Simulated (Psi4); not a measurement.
# A workflow on AlHCl2O (AlCl2(OH))

Wanted: a single-point energy (PBE-D4/STO-3G), then a saddle-point search (PBE-D4/STO-3G) of AlHCl2O (AlCl2(OH)). 

Program for the calculation: Psi4 1.11.

### Step 1. The system as given

The species is AlHCl2O (5 atoms), meant as a singlet with charge 0. SMILES: `[OH][Al]([Cl])[Cl]`. Geometry: a GFN2-xTB relaxation, a rough one for these elements and not checked as a minimum.

Bond lengths: Al1–Cl2 2.030 Å, Al1–Cl3 2.029 Å, Al1–O4 1.640 Å, O4–H5 0.946 Å. Angles: Cl2–Al1–Cl3 122.7°, Cl2–Al1–O4 118.6°, Cl3–Al1–O4 118.7°, Al1–O4–H5 179.3°.

### Step 2. A single-point energy at PBE-D4/STO-3G (density fitting) (run 1)

File alcl2ho.xyz:

```xyz
5
AlCl2HO
Al     0.230780     0.385800    -0.074320
Cl     2.254930     0.306210    -0.199310
Cl    -0.812370     2.114450    -0.277420
O     -0.594660    -1.004120     0.200170
H     -1.078680    -1.802350     0.350870
```

File calc.py:

```python
import psi4

psi4.set_memory('1600 MB')
psi4.set_num_threads(1)
psi4.set_output_file('output.dat', False)

with open('alcl2ho.xyz') as f:
    atoms = ''.join(f.readlines()[2:])
m = psi4.geometry('0 1\n' + atoms + 'symmetry c1')

psi4.set_options({
    'basis': 'STO-3G',
})

e = psi4.energy('pbe-d4', molecule=m)
print(f'total energy {e:.8f} hartree = {e * 27.211386:.5f} eV')
for k, v in sorted(psi4.core.scalar_variables().items()):
    print(f'{k:45s} {v:18.10f}')
```

On the command line:

```bash
python calc.py
```

output.dat:

```text
[...]
  Running in c1 symmetry.
[...]
  Nuclear repulsion =  248.938240607202630
[...]
  Multiplicity = 1
[...]
  Nalpha       = 28
  Nbeta        = 28
[...]
    Number of basis functions: 33
[...]
   @DF-RKS iter   1: -1224.03754671686988   -8.31465e-01   1.32001e-02 ADIIS/DIIS
[...]
   @DF-RKS iter   8: -1224.19411970975148   -4.15730e-09   9.78883e-08 DIIS
[...]
    Orbital Energies [Eh]
    ---------------------
    Doubly Occupied:
       1A    -99.522579     2A    -99.522474     3A    -54.872209
       4A    -18.437193     5A     -8.896822     6A     -8.896722
       7A     -6.746441     8A     -6.746335     9A     -6.734019
      10A     -6.733820    11A     -6.733104    12A     -6.733014
      13A     -3.849472    14A     -2.396038    15A     -2.394148
      16A     -2.393087    17A     -0.817173    18A     -0.672599
      19A     -0.655730    20A     -0.419370    21A     -0.300423
      22A     -0.264106    23A     -0.220984    24A     -0.202145
      25A     -0.195579    26A     -0.191263    27A     -0.134483
      28A     -0.116303
[...]
  @DF-RKS Final Energy: -1224.19411970975148
   => Energetics <=
    Nuclear Repulsion Energy =            248.9382406072026299
    One-Electron Energy =               -2195.4181349730783950
    Two-Electron Energy =                 805.9490196737857559
    DFT Exchange-Correlation Energy =     -83.6585563356085800
    Empirical Dispersion Energy =          -0.0046886820529028
    VV10 Nonlocal Energy =                  0.0000000000000000
    Total Energy =                      -1224.1941197097514760
[...]
 Multipole Moments:
 ------------------------------------------------------------------------------------
     Multipole            Electronic (a.u.)      Nuclear  (a.u.)        Total (a.u.)
 ------------------------------------------------------------------------------------
 L = 1.  Multiply by 2.5417464519 to convert [e a0] to [Debye]
 Dipole X            :          1.1129494           -1.8142450           -0.7012956
 Dipole Y            :          1.8690738           -3.0379116           -1.1688378
 Dipole Z            :         -0.3648809            0.5941962            0.2293153
 Magnitude           :                                                    1.3822383
[...]
```

On the terminal:

```text
total energy -1224.19411971 hartree = -33312.01873 eV
CURRENT ENERGY                                  -1224.1941197098
CURRENT REFERENCE ENERGY                        -1224.1941197098
DD SOLVATION ENERGY                                 0.0000000000
DFT FUNCTIONAL TOTAL ENERGY                     -1224.1894310277
DFT TOTAL ENERGY                                -1224.1941197098
DFT VV10 ENERGY                                     0.0000000000
DFT XC ENERGY                                     -83.6585563356
DISPERSION CORRECTION ENERGY                       -0.0046886821
GRID ELECTRONS ALPHA                               28.0000032648
GRID ELECTRONS BETA                                28.0000032648
GRID ELECTRONS TOTAL                               56.0000065296
NUCLEAR REPULSION ENERGY                          248.9382406072
ONE-ELECTRON ENERGY                             -2195.4181349731
PBE-D4(BJ,EEQ)ATM DISPERSION CORRECTION ENERGY      -0.0046886821
PCM POLARIZATION ENERGY                             0.0000000000
PE ENERGY                                           0.0000000000
SCF ITERATION ENERGY                            -1224.1941197098
SCF ITERATIONS                                      8.0000000000
SCF TOTAL ENERGY                                -1224.1941197098
TWO-ELECTRON ENERGY                               805.9490196738
XC GRID RADIAL POINTS                              75.0000000000
XC GRID SPHERICAL POINTS                          302.0000000000
XC GRID TOTAL POINTS                           102878.0000000000
```

It took 3.6 s on 1 thread of Intel Xeon 6975P-C (Granite Rapids), shared host; peak memory 0.27 GiB.

### Step 3. A transition-state search at PBE-D4/STO-3G (density fitting, full hess every 0) (run 2)

File calc.inp:

```
memory 1600 MB

molecule {
  0 1
  Al
  Cl 1 2.029566
  Cl 1 2.029197 2 122.67965
  O 1 1.639687 3 118.69123 2 -179.92355
  H 4 0.945599 2 145.24817 1 179.07132
  units angstrom
  symmetry c1
}

set globals {
  basis           STO-3G
  opt_type        ts
  full_hess_every 0
  geom_maxiter    40
}

e_tot = opt('pbe-d4')
```

On the command line:

```bash
psi4 calc.inp calc.out -n 1
```

calc.out:

```text
Psi4 1.11 release

gradient() will perform analytic gradient computation.

   => Loading Basis Set <=

    Name: STO-3G
    Role: ORBITAL
    Keyword: BASIS

   => PBE-D4(BJ,EEQ)ATM: Empirical Dispersion <=

        a1 =       0.385750
        a2 =       4.806885
       alp =      16.000000
        s6 =       1.000000
        s8 =       0.959481
        s9 =       1.000000
        ga =       3.000000
        gc =       2.000000
        wf =       6.000000

         ---------------------------------------------------------
                                   SCF
                              RKS Reference
                        1 Threads,   1525 MiB Core
         ---------------------------------------------------------

  ==> Geometry <==

    Molecular point group: c1
    Full point group: C1

    Geometry (in Angstrom), charge = 0, multiplicity = 1:

[... 144 lines left out ...]
   @DF-RKS iter   1: -1224.03754591251823   -8.31464e-01   1.32001e-02 DIIS/ADIIS
[... 39 lines left out ...]
  @DF-RKS Final Energy: -1224.19411904285357
[... 186 lines left out ...]
                           Total Energy        Delta E     RMS |[F,P]|
[... 12 lines left out ...]
  Energy and wave function converged.
[... 29 lines left out ...]
    Empirical Dispersion Energy =          -0.0045659954508250
[... 208 lines left out ...]
                           Total Energy        Delta E     RMS |[F,P]|
[... 43 lines left out ...]
    Two-Electron Energy =                 799.9199438485117071
[... 120 lines left out ...]
	  Convergence Criteria     1.00e-06 *    3.00e-04 *             o    1.20e-03 *             o
[... 25 lines left out ...]
PsiException: Could not converge geometry optimization in 40 iterations.

psi4.driver.p4util.exceptions.OptimizationConvergenceError: Could not converge geometry optimization in 40 iterations.

Printing out the relevant lines from the Psithon --> Python processed input file:
    core.IO.set_default_namespace("")
    core.set_global_option("BASIS", "STO-3G")
    core.set_global_option("OPT_TYPE", "ts")
    core.set_global_option("FULL_HESS_EVERY", 0)
    core.set_global_option("GEOM_MAXITER", 40)
--> e_tot = opt('pbe-d4')

!-------------------------------------------------------------!
!                                                             !
!  Could not converge geometry optimization in 40 iterations. !
!                                                             !
!-------------------------------------------------------------!

    Psi4 run time: 0:01:22.68

[set-up sections that repeat, and orbital energies of the middle runs, are left out above]
```

It took 83 s on 1 thread of Intel Xeon 6975P-C (Granite Rapids), shared host; peak memory 0.32 GiB.

No converged result was reached.

### Step 4. What came out

| quantity | value |
| --- | --- |
| run 1, PBE-D4/STO-3G: total energy | -1224.19412 Eh |
| run 1, PBE-D4/STO-3G: dipole moment | 3.51 D |
| run 1, PBE-D4/STO-3G: HOMO energy | -3.16 eV |
| run 1, PBE-D4/STO-3G: LUMO energy | 2.32 eV |
| run 1, PBE-D4/STO-3G: HOMO–LUMO gap | 5.48 eV |
| run 1, PBE-D4/STO-3G: dispersion energy | -12.31 kJ/mol |
| run 2, PBE-D4/STO-3G | no result (not converged) |

1 of the 2 runs did not end normally.
